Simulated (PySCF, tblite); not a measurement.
# C₂H₆PSi+: dynamics, then NMR shifts and electronic excitations on frames

How do NMR shifts and electronic excitations of C₂H₆PSi+ (`C#C[SiH2][PH3+]`) change as the atoms move?

The runs use tblite 0.8.0 and PySCF 2.14.0, with density-fitted response routines of our own; the level of theory stands in each step. All values are computed, except where a source is named. Atoms count from 0, in the outputs and in this text.

**1. The starting structure**

10 atoms, charge 1, multiplicity 1; geometry from: GFN2-xTB.

Bonds of the start (Å): C0–C1 1.21, C1–Si2 1.84, Si2–P3 2.38, C0–H4 1.05, Si2–H5 1.46, Si2–H6 1.46, P3–H7 1.38, P3–H8 1.38, P3–H9 1.38.

**2. Dynamics with GFN2-xTB**

What the job is given:

```
{"job": {"kind": "md", "xc": "GFN2-xTB", "basis": "xTB", "temperature": 600, "steps": 2000, "every": 50, "frames": 5}, "charge": 1, "multiplicity": 1}
C      2.604843    -0.679601     0.052751
C      1.622129     0.015082     0.126340
Si     0.184782     1.149158     0.259575
P     -1.568811    -0.390199    -0.207199
H      3.456671    -1.298059    -0.014404
H     -0.171872     1.559744     1.614648
H      0.019833     2.088354    -0.846206
H     -2.866191     0.075445    -0.209421
H     -1.555728    -1.036991    -1.423416
H     -1.716773    -1.478278     0.624803
```

Method: GFN2-xTB Langevin dynamics, gas phase.

The run is started by

```sh
> OMP_NUM_THREADS=1 python probes_run.py task.json out
```

The driver reads the jobs from task.json and runs them one after another.

What it wrote:

```text
t/fs     T/K      E/eV
    0.0   508.5   -301.46223
   25.0   355.0   -301.14525
   50.0   416.4   -301.05924
   75.0   518.2   -301.17574
  100.0   404.4   -301.10128
  125.0   342.8   -301.05200
  150.0   533.0   -301.03872
  175.0   432.0   -300.87438
  200.0   498.8   -301.00200
  225.0   744.7   -301.11677
  250.0   488.2   -301.01637
  275.0   410.8   -300.76042
  300.0   424.5   -300.84352
  325.0   260.5   -300.65952
  350.0   643.4   -300.82818
  375.0   447.0   -300.73644
  400.0   355.6   -300.93772
  425.0   518.5   -301.06603
  450.0   523.6   -300.95471
  475.0   570.6   -301.02399
  500.0   321.8   -300.76500
  525.0   732.9   -301.05852
  550.0   663.9   -300.60774
  575.0   726.2   -301.00289
  600.0   453.7   -300.72853
  625.0   485.1   -300.56164
  650.0   719.3   -300.80622
  675.0   830.1   -300.95430
  700.0   569.7   -300.86777
  725.0   617.7   -300.96033
  750.0   377.0   -300.71797
  775.0   677.8   -300.92993
  800.0   479.0   -300.94660
  825.0   599.0   -300.84118
  850.0   551.0   -300.90337
  875.0   507.4   -300.96133
  900.0   563.5   -300.95256
  925.0   663.3   -301.18178
  950.0   579.9   -301.06602
  975.0   505.6   -300.96200
 1000.0   430.8   -300.88711
```

Distance from the start (root mean square after alignment): 0 fs 0.00 Å, 200 fs 0.74 Å, 400 fs 0.64 Å, 600 fs 0.38 Å, 800 fs 0.26 Å, 1000 fs 0.40 Å.

Positions (Å) and forces (eV/Å) at 1000 fs:

```xyz
10

C     1.193    1.073   -0.769    2.760   -0.250   -3.587
C     0.374    1.202    0.059   -2.825   -0.041    3.135
Si   -0.870    0.944    1.390    0.231   -0.157   -1.371
P    -1.818   -1.158    0.414    1.461    0.325   -1.519
H     1.774    1.062   -1.661    0.125    0.054    0.419
H    -0.550    0.433    2.639    0.588   -0.617    1.605
H    -1.966    1.821    1.265   -0.973    0.730   -0.118
H    -2.806   -2.113    0.619    0.249   -0.159   -0.106
H    -2.264   -0.630   -0.809   -0.190   -0.183    0.457
H    -0.671   -1.819   -0.295   -1.426    0.297    1.083
```

**3. NMR shieldings: 250 fs, PBE0/pcSseg-1**

What the job is given:

```
{"job": {"kind": "nmr", "xc": "PBE0", "basis": "pcSseg-1", "pop": false}, "charge": 1, "multiplicity": 1}
C      2.579000     0.083500     0.148700
C      1.410200     0.348800     0.149500
Si    -0.272400     0.992800     0.483300
P     -1.493400    -1.214100    -0.247800
H      3.570100    -0.227100    -0.099300
H     -0.490600     1.022600     1.878200
H     -0.516100     2.077800    -0.410300
H     -1.629200    -2.329300     0.726300
H     -2.625600    -1.337900    -1.018900
H     -0.640600    -1.967100    -1.053100
```

Level: GIAO PBE0/pcSseg-1 NMR shielding, non-relativistic, gas phase.

What it wrote:

```text
coarse grid: 9144 points
cycle   1  E = -709.8368346682  dE =  3.958e-01  |g| = 4.036e-01  |ddm| = 2.800e+00
cycle   2  E = -709.8162341302  dE =  2.060e-02  |g| = 4.714e-01  |ddm| = 1.218e+00
cycle   3  E = -709.8826695098  dE = -6.644e-02  |g| = 9.571e-02  |ddm| = 7.269e-01
cycle   4  E = -709.8841968439  dE = -1.527e-03  |g| = 6.274e-02  |ddm| = 1.038e-01
cycle   5  E = -709.8851680639  dE = -9.712e-04  |g| = 7.987e-03  |ddm| = 4.884e-02
cycle   6  E = -709.8851851506  dE = -1.709e-05  |g| = 1.234e-03  |ddm| = 1.055e-02
cycle   7  E = -709.8851856158  dE = -4.652e-07  |g| = 2.752e-04  |ddm| = 2.179e-03
final grid: 78504 points
cycle   8  E = -709.9102106860  dE = -1.377e-05  |g| = 3.539e-03  |ddm| = 1.645e-02
cycle   9  E = -709.9102100688  dE =  6.171e-07  |g| = 3.847e-03  |ddm| = 9.253e-03
cycle  10  E = -709.9102142543  dE = -4.186e-06  |g| = 8.035e-04  |ddm| = 5.081e-03
cycle  11  E = -709.9102144053  dE = -1.510e-07  |g| = 2.938e-04  |ddm| = 7.598e-04
cycle  12  E = -709.9102144264  dE = -2.105e-08  |g| = 3.883e-05  |ddm| = 2.075e-04
cycle  13  E = -709.9102144268  dE = -3.907e-10  |g| = 6.800e-06  |ddm| = 6.155e-05
converged SCF energy = -709.9102144268

GIAO shielding tensors (ppm)
atom      isotropic    diamagn.    paramagn.     s11        s22        s33       span
  0 C       58.736     262.506    -203.770    -23.324    -19.130    218.661    241.985
  1 C      106.647     265.120    -158.473     11.456     27.810    280.674    269.217
  2 Si     350.987     877.575    -526.588    290.069    346.577    416.313    126.244
  3 P      489.699     967.290    -477.592    455.268    474.053    539.775     84.507
  4 H       27.607      31.298      -3.691     23.155     23.524     36.143     12.988
  5 H       26.155      27.027      -0.872     22.839     24.269     31.358      8.519
  6 H       25.898      26.526      -0.627     22.447     23.918     31.331      8.884
  7 H       24.893      25.143      -0.250     21.240     21.470     31.969     10.729
  8 H       27.126      26.920       0.206     22.782     22.843     35.753     12.972
  9 H       27.045      29.236      -2.192     22.945     24.346     33.843     10.897
```

It took 9.1 s on 1 thread of Intel Xeon Platinum 8488C, shared host; peak memory 0.51 GiB.

The references, computed at this level on geometries of the same kind, shield at (ppm): 1H TMS 31.72, 13C TMS 186.9, 29Si TMS 349.2, 31P H3PO4 318.4. Their shielding less the atom's gives the shift. The references are single molecules in the gas phase, so shifts against H2O, NH3, PH3, H3PO4 or CFCl3 are not on the usual liquid scales and can be off by tens of ppm. Each atom is listed at this fixed geometry, with no averaging over motion; a spectrum would average atoms that exchange fast.

```csv
atoms,environment,σ (ppm),δ (ppm)
C0,terminal alkyne carbon,58.7,128.2
C1,alkyne carbon,106.6,80.3
H7,hydrogen on a phosphorus bonded to Si,24.89,6.82
H6,"hydrogen on a silicon bonded to C, P",25.90,5.82
H5,"hydrogen on a silicon bonded to C, P",26.16,5.56
H9,hydrogen on a phosphorus bonded to Si,27.04,4.67
H8,hydrogen on a phosphorus bonded to Si,27.13,4.59
H4,hydrogen on a terminal alkyne carbon,27.61,4.11
Si2,"silicon bonded to C, P, 2 H",351.0,-1.8
P3,"phosphorus bonded to Si, 3 H",489.7,-171.3
```

The fields below are evaluated on a grid from the run's orbitals.

Frontier orbitals at PBE0/pcSseg-1, with the share of their density that lies nearest to each atom:

```csv
orbital,energy (eV),lies on
HOMO,-12.81,"C0, C1 about 45 % each"
LUMO,-6.97,Si2 36 %; P3 16 %; H6 12 %
```

ELF in a plane through or near 5 of the atoms.

Values, 10 rows by 14 columns:
```
0.00 0.00 0.00 0.00 0.00 0.00 0.00 0.00 0.00 0.00 0.00 0.00 0.00 0.00
0.00 0.00 0.00 0.00 0.00 0.00 0.01 0.01 0.00 0.00 0.00 0.00 0.00 0.00
0.00 0.00 0.00 0.00 0.00 0.06 0.30 0.29 0.06 0.00 0.00 0.00 0.00 0.00
0.00 0.00 0.00 0.02 0.05 0.16 0.21 0.09 0.27 0.13 0.04 0.00 0.00 0.00
0.00 0.00 0.03 0.41 0.62 0.89 0.16 0.12 0.94 0.79 0.47 0.14 0.00 0.00
0.00 0.00 0.12 0.62 0.71 0.10 0.71 0.13 0.46 0.78 0.77 0.48 0.01 0.00
0.00 0.00 0.87 0.99 0.27 0.78 0.33 0.03 0.86 0.61 0.26 0.06 0.00 0.00
0.00 0.00 0.79 0.99 0.36 0.18 0.01 0.01 0.85 0.47 0.04 0.00 0.00 0.00
0.00 0.00 0.00 0.00 0.00 0.00 0.00 0.00 0.00 0.00 0.00 0.00 0.00 0.00
0.00 0.00 0.00 0.00 0.00 0.00 0.00 0.00 0.00 0.00 0.00 0.00 0.00 0.00
```
The map spans 11.7 Å across and 9.4 Å up, centred on the molecule. Atoms in the plane (x, y in Å): C0 (-2.5, -0.8), C1 (-1.5, 0.0), Si2 (-0.3, 1.3), P3 (1.8, -0.3), H4 (-3.2, -1.5).

log10 of the density (e/Å³) in the same plane.

Values, 10 rows by 14 columns:
```
-4.0 -4.0 -4.0 -4.0 -4.0 -4.0 -4.0 -4.0 -4.0 -4.0 -4.0 -4.0 -4.0 -4.0
-4.0 -4.0 -4.0 -4.0 -3.9 -3.1 -2.6 -2.7 -3.2 -4.0 -4.0 -4.0 -4.0 -4.0
-4.0 -4.0 -4.0 -4.0 -3.1 -1.9 -1.2 -1.3 -2.1 -3.0 -3.8 -4.0 -4.0 -4.0
-4.0 -4.0 -3.8 -2.7 -1.9 -1.0  0.2 -0.2 -1.2 -1.8 -2.4 -3.1 -4.0 -4.0
-4.0 -4.0 -2.6 -1.6 -0.7 -0.1  0.0 -0.3 -0.4 -0.5 -1.0 -2.0 -3.2 -4.0
-4.0 -3.3 -1.8 -0.4  0.3  0.6 -0.5 -1.0 -0.2  1.8 -0.3 -1.4 -2.8 -4.0
-4.0 -3.1 -1.3  0.1  0.2 -0.5 -1.3 -1.6 -0.4 -0.2 -0.9 -1.9 -3.1 -4.0
-4.0 -3.5 -1.8 -0.9 -1.3 -1.9 -2.4 -2.3 -1.3 -1.4 -2.1 -2.9 -4.0 -4.0
-4.0 -4.0 -3.6 -3.1 -3.1 -3.5 -4.0 -3.7 -3.1 -3.0 -3.5 -4.0 -4.0 -4.0
-4.0 -4.0 -4.0 -4.0 -4.0 -4.0 -4.0 -4.0 -4.0 -4.0 -4.0 -4.0 -4.0 -4.0
```
The map spans 11.7 Å across and 9.4 Å up, centred on the molecule. Atoms in the plane (x, y in Å): C0 (-2.5, -0.8), C1 (-1.5, 0.0), Si2 (-0.3, 1.3), P3 (1.8, -0.3), H4 (-3.2, -1.5).

On the surface of density 0.002 e/bohr³ the electrostatic potential runs from 3.11 V near C0 to 6.35 V near Si2.

**4. TDDFT and polarisability: 250 fs, PBE0/def2-SVPD**

Settings changed since step 3:

```diff
@@ -1,2 +1,2 @@
-{"job": {"kind": "nmr", "xc": "PBE0", "basis": "pcSseg-1", "pop": false}, "charge": 1, "multiplicity": 1}
+{"job": {"kind": "uv", "xc": "PBE0", "basis": "def2-SVPD", "nstates": 5, "ntriplets": 0}, "charge": 1, "multiplicity": 1}
 C      2.579000     0.083500     0.148700
```

With the program's defaults for keys left out, this is: TDDFT PBE0/def2-SVPD, vertical, gas phase, core orbitals frozen in the response.

What it wrote:

```text
coarse grid: 9144 points
cycle   1  E = -709.5646040035  dE =  3.741e-01  |g| = 3.773e-01  |ddm| = 5.385e+00
cycle   2  E = -709.5470204658  dE =  1.758e-02  |g| = 4.353e-01  |ddm| = 1.602e+00
cycle   3  E = -709.6090405666  dE = -6.202e-02  |g| = 9.041e-02  |ddm| = 9.607e-01
cycle   4  E = -709.6103414627  dE = -1.301e-03  |g| = 6.295e-02  |ddm| = 1.661e-01
cycle   5  E = -709.6113436787  dE = -1.002e-03  |g| = 7.171e-03  |ddm| = 8.203e-02
cycle   6  E = -709.6113601296  dE = -1.645e-05  |g| = 1.357e-03  |ddm| = 2.165e-02
cycle   7  E = -709.6113608126  dE = -6.830e-07  |g| = 2.725e-04  |ddm| = 3.664e-03
final grid: 78504 points
cycle   8  E = -709.6968834175  dE = -1.110e-05  |g| = 3.399e-03  |ddm| = 5.928e-02
cycle   9  E = -709.6968828251  dE =  5.923e-07  |g| = 3.685e-03  |ddm| = 1.321e-02
cycle  10  E = -709.6968871861  dE = -4.361e-06  |g| = 7.222e-04  |ddm| = 7.459e-03
cycle  11  E = -709.6968873224  dE = -1.362e-07  |g| = 1.931e-04  |ddm| = 1.047e-03
cycle  12  E = -709.6968873316  dE = -9.227e-09  |g| = 3.391e-05  |ddm| = 3.211e-04
cycle  13  E = -709.6968873320  dE = -3.917e-10  |g| = 6.421e-06  |ddm| = 8.739e-05
converged SCF energy = -709.6968873320

Static polarisability (au): isotropic 72.204, principal 53.929 69.433 93.248

Singlet excitations
state   eV       nm        f      main configurations
  1   4.5230    274.1   0.00009   H->L 0.97
  2   5.0207    246.9   0.09142   H-1->L 0.93
  3   6.1307    202.2   0.00029   H-1->L+1 0.35, H-1->L+2 0.32, H-1->L+3 0.09
  4   6.3425    195.5   0.01986   H->L+2 0.45, H-1->L+1 0.20, H->L+1 0.13
  5   6.3885    194.1   0.00036   H->L+1 0.42, H->L+2 0.31, H-1->L+2 0.11
```

Wall time 9.6 s (1 thread of Intel Xeon Platinum 8488C, shared host); peak memory 0.57 GiB.

Frontier orbitals and where they lie:

```csv
orbital,eV,atoms
HOMO−3,-16.00,"Si2 38 %, H6 24 %, H5 17 %"
HOMO−2,-15.32,"P3 45 %, Si2 22 %, C1 7 %"
HOMO−1,-12.92,"C1 44 %, C0 40 %, P3 5 %"
HOMO,-12.83,"C1 44 %, C0 42 %, Si2 6 %"
LUMO,-6.92,"Si2 38 %, P3 23 %, C1 9 %"
LUMO+1,-5.40,"P3 47 %, Si2 16 %, H7 14 %"
LUMO+2,-5.30,"P3 40 %, Si2 22 %, H8 7 %"
```

With each of the 5 states as a Gaussian band of 0.4 eV half-width at 1/e, the curve within the window shown has maxima at 247 nm (ε 3,700), 195 nm (ε 830) L/(mol cm). Beyond the last state computed it falls off for lack of states. The curve at chosen wavelengths:

```csv
nm,ε (L/mol/cm)
185,391
190,689
195,827
201,672
206,424
211,247
216,242
221,480
227,1158
232,1993
237,2865
242,3500
247,3701
253,3347
258,2723
263,2009
268,1360
273,853
279,447
284,245
289,128
294,64
299,31
305,13
310,6
315,3
```

Leading natural transition orbitals of singlet state 2: the hole lies on C0, C1 about 44 % each; the particle on Si2 37 %; P3 15 %; H6 12 %.

Leading natural transition orbitals of singlet state 1: the hole lies on C0, C1 about 45 % each; the particle on Si2 34 %; P3 15 %; C0 12 %.

Further results of this job:

```csv
property,computed
polarisability (Å³),10.70
HOMO–LUMO gap (eV),5.91
−ε(HOMO) (eV),12.83
```

**5. Shielding tensors: 425 fs, PBE0/pcSseg-1**

What the job is given:

```
{"job": {"kind": "nmr", "xc": "PBE0", "basis": "pcSseg-1", "pop": false}, "charge": 1, "multiplicity": 1}
C      2.408300     0.090600     0.832800
C      1.366900     0.426900     0.310400
Si    -0.469200     0.729000     0.219500
P     -1.283800    -1.508100    -0.266500
H      3.294200    -0.248700     1.229700
H     -1.067300     0.874200     1.557500
H     -1.328000     1.496200    -0.734100
H     -2.391000    -1.690500     0.465400
H     -1.747600    -2.089800    -1.395300
H     -0.322800    -2.401200     0.100700
```

Method: GIAO PBE0/pcSseg-1 NMR shielding, non-relativistic, gas phase.

What it wrote:

```text
coarse grid: 9144 points
cycle   1  E = -709.8489578416  dE =  4.677e-01  |g| = 3.692e-01  |ddm| = 2.825e+00
cycle   2  E = -709.8383289152  dE =  1.063e-02  |g| = 4.120e-01  |ddm| = 9.906e-01
cycle   3  E = -709.8862366356  dE = -4.791e-02  |g| = 1.116e-01  |ddm| = 5.575e-01
cycle   4  E = -709.8889319010  dE = -2.695e-03  |g| = 4.954e-02  |ddm| = 1.004e-01
cycle   5  E = -709.8895374122  dE = -6.055e-04  |g| = 7.614e-03  |ddm| = 3.980e-02
cycle   6  E = -709.8895537120  dE = -1.630e-05  |g| = 1.293e-03  |ddm| = 9.776e-03
cycle   7  E = -709.8895541402  dE = -4.282e-07  |g| = 2.217e-04  |ddm| = 1.735e-03
final grid: 78504 points
cycle   8  E = -709.9141152266  dE = -1.457e-05  |g| = 3.408e-03  |ddm| = 1.794e-02
cycle   9  E = -709.9141150848  dE =  1.419e-07  |g| = 3.407e-03  |ddm| = 7.431e-03
cycle  10  E = -709.9141183784  dE = -3.294e-06  |g| = 5.705e-04  |ddm| = 3.949e-03
cycle  11  E = -709.9141184381  dE = -5.963e-08  |g| = 3.405e-04  |ddm| = 6.675e-04
cycle  12  E = -709.9141184670  dE = -2.889e-08  |g| = 4.382e-05  |ddm| = 2.272e-04
cycle  13  E = -709.9141184674  dE = -4.736e-10  |g| = 6.020e-06  |ddm| = 5.522e-05
converged SCF energy = -709.9141184674

GIAO shielding tensors (ppm)
atom      isotropic    diamagn.    paramagn.     s11        s22        s33       span
  0 C       56.447     256.034    -199.587    -32.342    -29.946    231.629    263.971
  1 C      113.992     267.719    -153.726     21.682     37.350    282.944    261.262
  2 Si     400.373     877.317    -476.944    383.940    387.586    429.594     45.654
  3 P      502.018     968.934    -466.917    459.056    474.933    572.064    113.008
  4 H       29.065      31.678      -2.613     24.088     24.489     38.619     14.531
  5 H       25.678      27.068      -1.390     22.297     23.880     30.856      8.559
  6 H       25.406      25.650      -0.243     21.823     23.504     30.892      9.069
  7 H       27.907      28.889      -0.982     23.226     24.580     35.916     12.690
  8 H       27.331      28.205      -0.874     23.196     23.529     35.267     12.071
  9 H       27.536      29.501      -1.966     22.977     24.940     34.690     11.713
```

It took 5.5 s on 1 thread of Intel Xeon Platinum 8488C, shared host; peak memory 0.5 GiB.

This run: δ C0 130.5, C1 72.9, Si2 -51.2, P3 -183.6, H6 6.31, H5 6.04 ppm.

**6. Ultraviolet spectrum: 425 fs, PBE0/def2-SVPD**

Settings changed since step 5:

```diff
@@ -1,2 +1,2 @@
-{"job": {"kind": "nmr", "xc": "PBE0", "basis": "pcSseg-1", "pop": false}, "charge": 1, "multiplicity": 1}
+{"job": {"kind": "uv", "xc": "PBE0", "basis": "def2-SVPD", "nstates": 5, "ntriplets": 0}, "charge": 1, "multiplicity": 1}
 C      2.408300     0.090600     0.832800
```

With the program's defaults for keys left out, this is: TDDFT PBE0/def2-SVPD, vertical, gas phase, core orbitals frozen in the response.

What it wrote:

```text
coarse grid: 9144 points
cycle   1  E = -709.5772250567  dE =  4.449e-01  |g| = 3.435e-01  |ddm| = 5.051e+00
cycle   2  E = -709.5689297146  dE =  8.295e-03  |g| = 3.765e-01  |ddm| = 1.491e+00
cycle   3  E = -709.6128258470  dE = -4.390e-02  |g| = 1.072e-01  |ddm| = 8.961e-01
cycle   4  E = -709.6152937823  dE = -2.468e-03  |g| = 5.112e-02  |ddm| = 1.936e-01
cycle   5  E = -709.6159578391  dE = -6.641e-04  |g| = 6.909e-03  |ddm| = 8.216e-02
cycle   6  E = -709.6159735044  dE = -1.567e-05  |g| = 1.374e-03  |ddm| = 1.838e-02
cycle   7  E = -709.6159741475  dE = -6.432e-07  |g| = 2.251e-04  |ddm| = 3.942e-03
final grid: 78504 points
cycle   8  E = -709.7009987380  dE = -1.145e-05  |g| = 3.132e-03  |ddm| = 6.913e-02
cycle   9  E = -709.7009985130  dE =  2.250e-07  |g| = 3.241e-03  |ddm| = 1.152e-02
cycle  10  E = -709.7010018667  dE = -3.354e-06  |g| = 5.426e-04  |ddm| = 6.549e-03
cycle  11  E = -709.7010019379  dE = -7.125e-08  |g| = 2.376e-04  |ddm| = 1.111e-03
cycle  12  E = -709.7010019520  dE = -1.409e-08  |g| = 3.377e-05  |ddm| = 3.678e-04
cycle  13  E = -709.7010019524  dE = -3.654e-10  |g| = 5.214e-06  |ddm| = 8.051e-05
converged SCF energy = -709.7010019524

Static polarisability (au): isotropic 68.669, principal 51.542 66.695 87.769

Singlet excitations
state   eV       nm        f      main configurations
  1   5.1115    242.6   0.00143   H->L 0.92
  2   5.5241    224.4   0.04356   H-1->L 0.81, H->L+1 0.12
  3   5.9529    208.3   0.00162   H-1->L+1 0.75, H-1->L+3 0.15
  4   6.5030    190.7   0.05634   H->L+1 0.58, H-1->L+3 0.18, H-1->L 0.10
  5   6.6136    187.5   0.00221   H->L+2 0.63, H->L+3 0.13, H-1->L+2 0.12
```

It took 6.5 s on 1 thread of Intel Xeon Platinum 8488C, shared host; peak memory 0.58 GiB.

In short: HOMO -12.98 eV, LUMO -6.39 eV; lowest singlet 5.11 eV.

**7. Nuclear shieldings: 625 fs, PBE0/pcSseg-1**

What the job is given:

```
{"job": {"kind": "nmr", "xc": "PBE0", "basis": "pcSseg-1", "pop": false}, "charge": 1, "multiplicity": 1}
C      2.532000    -0.336900     0.166600
C      1.495500    -0.226600     0.827300
Si    -0.126700     0.730400     1.090800
P     -1.162700    -1.510000    -0.071700
H      3.246000    -0.672900    -0.555000
H     -0.248600     1.095800     2.511600
H     -0.665700     1.275200    -0.134200
H     -2.502700    -1.847100    -0.189300
H     -0.675100    -1.883300    -1.301500
H     -0.880500    -2.639400     0.520800
```

Level: GIAO PBE0/pcSseg-1 NMR shielding, non-relativistic, gas phase.

What it wrote:

```text
coarse grid: 9144 points
cycle   1  E = -709.8077779084  dE =  3.661e-01  |g| = 3.733e-01  |ddm| = 2.796e+00
cycle   2  E = -709.7879819246  dE =  1.980e-02  |g| = 4.457e-01  |ddm| = 1.121e+00
cycle   3  E = -709.8483386034  dE = -6.036e-02  |g| = 1.022e-01  |ddm| = 6.634e-01
cycle   4  E = -709.8501936159  dE = -1.855e-03  |g| = 6.262e-02  |ddm| = 1.054e-01
cycle   5  E = -709.8511658415  dE = -9.722e-04  |g| = 1.029e-02  |ddm| = 5.029e-02
cycle   6  E = -709.8511959078  dE = -3.007e-05  |g| = 1.368e-03  |ddm| = 1.341e-02
cycle   7  E = -709.8511965100  dE = -6.022e-07  |g| = 2.578e-04  |ddm| = 2.329e-03
final grid: 78504 points
cycle   8  E = -709.8758990509  dE = -1.272e-05  |g| = 3.302e-03  |ddm| = 1.474e-02
cycle   9  E = -709.8758981159  dE =  9.350e-07  |g| = 3.724e-03  |ddm| = 8.245e-03
cycle  10  E = -709.8759020838  dE = -3.968e-06  |g| = 9.458e-04  |ddm| = 4.741e-03
cycle  11  E = -709.8759023071  dE = -2.232e-07  |g| = 2.644e-04  |ddm| = 8.238e-04
cycle  12  E = -709.8759023240  dE = -1.698e-08  |g| = 3.626e-05  |ddm| = 1.982e-04
cycle  13  E = -709.8759023244  dE = -3.586e-10  |g| = 8.846e-06  |ddm| = 6.425e-05
converged SCF energy = -709.8759023244

GIAO shielding tensors (ppm)
atom      isotropic    diamagn.    paramagn.     s11        s22        s33       span
  0 C       54.396     261.418    -207.022    -53.943    -10.751    227.882    281.825
  1 C       94.507     273.519    -179.012    -22.745     27.041    279.225    301.970
  2 Si     338.908     876.880    -537.973    263.268    322.899    430.555    167.287
  3 P      518.642     968.735    -450.093    470.061    521.147    564.720     94.659
  4 H       27.408      29.859      -2.451     22.388     23.325     36.510     14.122
  5 H       24.986      25.248      -0.261     21.522     22.385     31.051      9.530
  6 H       24.530      28.072      -3.542     21.285     23.912     28.393      7.108
  7 H       27.440      27.412       0.028     22.910     23.044     36.365     13.455
  8 H       27.821      29.611      -1.790     23.706     24.554     35.205     11.499
  9 H       29.197      30.546      -1.350     24.785     25.840     36.964     12.179
```

It took 5.7 s on 1 thread of Intel Xeon Platinum 8488C, shared host; peak memory 0.52 GiB.

In short: δ C0 132.5, C1 92.4, Si2 10.3, P3 -200.3, H6 7.19, H5 6.73 ppm.

(Continued in part 2 of 2.)
